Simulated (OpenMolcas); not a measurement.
**A workflow on CaBr (SMILES [Ca][Br])**

Aim: a single-point energy (UHF/STO-3G), then the energy (CASSCF(7,7)/STO-3G), then a single-point energy (CASPT2(7,7)/STO-3G) of CaBr. 

The results are computed with OpenMolcas 26.06.

## Step 1: The structure to begin with

The species is CaBr (2 atoms), meant as a doublet with charge 0. As SMILES, `[Ca][Br]`. The shape comes from GFN2-xTB, which is rough for such elements, and wasn't checked as a minimum.

Bond lengths: Ca1–Br2 2.633 Å.

## Step 2: The energy at UHF/STO-3G (run 1)

step1.input

```
* BrCa Hartree-Fock

&GATEWAY
  Coord
  2
  angstrom
  Ca       0.000000       0.000000       0.000000
  Br       0.000000       0.000000       2.632710
  Basis
  STO-3G
  Group
  NoSym

&SEWARD

&SCF
  UHF
  Spin
  2
  PrOrbitals
  1 1
```

The run is started by

```
export MOLCAS_MEM=1860
pymolcas step1.input > step1.log
```

The program printed:

```text
--- Start Module: gateway ---
[...]
--- Stop Module: gateway /rc=_RC_ALL_IS_WELL_ ---
--- Start Module: seward ---
[...]
      Basis functions           31
--- Stop Module: seward /rc=_RC_ALL_IS_WELL_ ---
--- Start Module: scf ---
[...]
       Convergence after  10 Iterations
[...]
::    Total SCF energy                              -3214.6974512522
[...]
      Total spin, S                                     0.5017972254
[...]
      Total electronic charge=   55.000000
      Total            charge=   -0.000000
[...]
      Dipole Moment (debye):
      Origin of the operator (angstrom)=    0.0000    0.0000    1.7477
                   X=  2.5390E-15               Y= -9.6252E-16               Z= -4.2853E+00           Total=  4.2853E+00
      Quadrupole Moment (debye*angstrom):
[...]
--- Stop Module: scf /rc=_RC_ALL_IS_WELL_ ---
[...]
```

Wall time 2.2 s (1 thread of AMD EPYC 7B13 (Zen 3), shared host); peak memory 0.37 GiB.

## Step 3: A single-point energy at CASSCF(7,7)/STO-3G (run 2)

step2.input

```
&gateway
coord
2
angstrom
Ca       0.000000       0.000000       0.000000
Br       0.000000       0.000000       2.632710
basis = STO-3G
group = NoSym
&seward
&rasscf
fileorb = $CurrDir/step1.UnaOrb
spin = 2
nactel = 7 0 0
inactive = 24
ras2 = 7
orblisting = Nothing
orbappear = Compact
```

The run is started by

```
export MOLCAS_MEM=1860
pymolcas step2.input > step2.log
```

The program printed:

```text
--- Start Module: gateway ---
[...]
--- Stop Module: gateway /rc=_RC_ALL_IS_WELL_ ---
--- Start Module: seward ---
[...]
      Basis functions           31
--- Stop Module: seward /rc=_RC_ALL_IS_WELL_ ---
--- Start Module: rasscf ---
[...]
      Number of active orbitals                  7
[...]
      Spin quantum number                      0.5
[...]
      Active orbitals                            7
[...]
      Number of CSFs                           784
[...]
      Number of root(s) required                 1
[...]
      Convergence after  8 iterations
[...]
      printout of CI-coefficients larger than  0.05 for root  1
      energy=   -3214.712324
      conf/sym  1111111     Coeff  Weight
             1  222u000  -0.98532 0.97086
      Natural orbitals and occupation numbers for root  1
      sym 1:   1.989769   1.989769   1.972929   0.998771   0.017804   0.015479   0.015479
      ************************************************************************************************************************
      *                                                    Final results                                                     *
[...]
::    RASSCF root number  1 Total energy:  -3214.71232373
[...]
      Total electronic charge=   55.000000
      Total            charge=   -0.000000
[...]
      Dipole Moment (debye):
      Origin of the operator (angstrom)=    0.0000    0.0000    1.7477
                   X= -2.6975E-13               Y=  2.3592E-12               Z= -3.2233E+00           Total=  3.2233E+00
      Quadrupole Moment (debye*angstrom):
[...]
--- Stop Module: rasscf /rc=_RC_ALL_IS_WELL_ ---
[...]
```

Wall time 2.4 s (1 thread of AMD EPYC 7B13 (Zen 3), shared host); peak memory 0.37 GiB.

## Step 4: A single-point energy at CASPT2(7,7)/STO-3G (ipea shift 0.25 Eh, pt2 variant SS) (run 3)

step3.inp

```
* BrCa CASPT2
&GATEWAY
Coord
2
angstrom
Ca       0.000000       0.000000       0.000000
Br       0.000000       0.000000       2.632710
Basis
STO-3G
Group
NoSym
&SEWARD
&RASSCF
FileOrb
$CurrDir/step2.RasOrb
Spin
2
Nactel
7 0 0
Inactive
24
Ras2
7
OrbListing
Nothing
OrbAppear
Compact
&CASPT2
Imaginary
0.2
```

The run is started by

```
export MOLCAS_MEM=1860
pymolcas step3.inp > step3.log
```

The program printed:

```text
--- Start Module: gateway ---
[...]
--- Stop Module: gateway /rc=_RC_ALL_IS_WELL_ ---
[...]
      Basis functions           31
[...]
--- Start Module: rasscf ---
[...]
      Number of active orbitals                  7
[...]
      Spin quantum number                      0.5
[...]
      Active orbitals                            7
[...]
      Number of CSFs                           784
[...]
      Number of root(s) required                 1
[...]
      Convergence after  5 iterations
[...]
      printout of CI-coefficients larger than  0.05 for root  1
      energy=   -3214.712324
      conf/sym  1111111     Coeff  Weight
             1  222u000  -0.98532 0.97086
      Natural orbitals and occupation numbers for root  1
      sym 1:   1.989770   1.989770   1.972925   0.998771   0.017805   0.015480   0.015480
      ************************************************************************************************************************
      *                                                    Final results                                                     *
[...]
::    RASSCF root number  1 Total energy:  -3214.71232373
[...]
      Total electronic charge=   55.000000
      Total            charge=   -0.000000
[...]
      Dipole Moment (debye):
      Origin of the operator (angstrom)=    0.0000    0.0000    1.7477
                   X=  4.9897E-15               Y=  5.7761E-13               Z= -3.2231E+00           Total=  3.2231E+00
      Quadrupole Moment (debye*angstrom):
[...]
--- Stop Module: rasscf /rc=_RC_ALL_IS_WELL_ ---
--- Start Module: caspt2 ---
[...]
      E2 (Variational):          -0.0036862497
      Total energy:           -3214.7160099832
[...]
      Reference weight:           0.99859
[...]
::    CASPT2 Root  1     Total energy:  -3214.71600998
[...]
--- Stop Module: caspt2 /rc=_RC_ALL_IS_WELL_ ---
[...]
```

Wall time 2.6 s (1 thread of AMD EPYC 7B13 (Zen 3), shared host); peak memory 0.37 GiB.

## Step 5: Summary of results

| quantity | value |
| --- | --- |
| run 1, UHF/STO-3G: total energy | -3214.69745 Eh |
| run 1, UHF/STO-3G: dipole moment | 4.29 D |
| run 1, UHF/STO-3G: HOMO energy (highest over α and β) | -4.83 eV |
| run 1, UHF/STO-3G: LUMO energy (lowest over α and β) | 2.91 eV |
| run 1, UHF/STO-3G: ⟨S²⟩ | 0.754 |
| run 2, CASSCF(7,7)/STO-3G: total energy | -3214.71232 Eh |
| run 2, CASSCF(7,7)/STO-3G: dipole moment (CASSCF density) | 3.22 D |
| run 3, CASPT2(7,7)/STO-3G: total energy | -3214.71601 Eh |
| run 3, CASPT2(7,7)/STO-3G: dipole moment (CASSCF density) | 3.22 D |
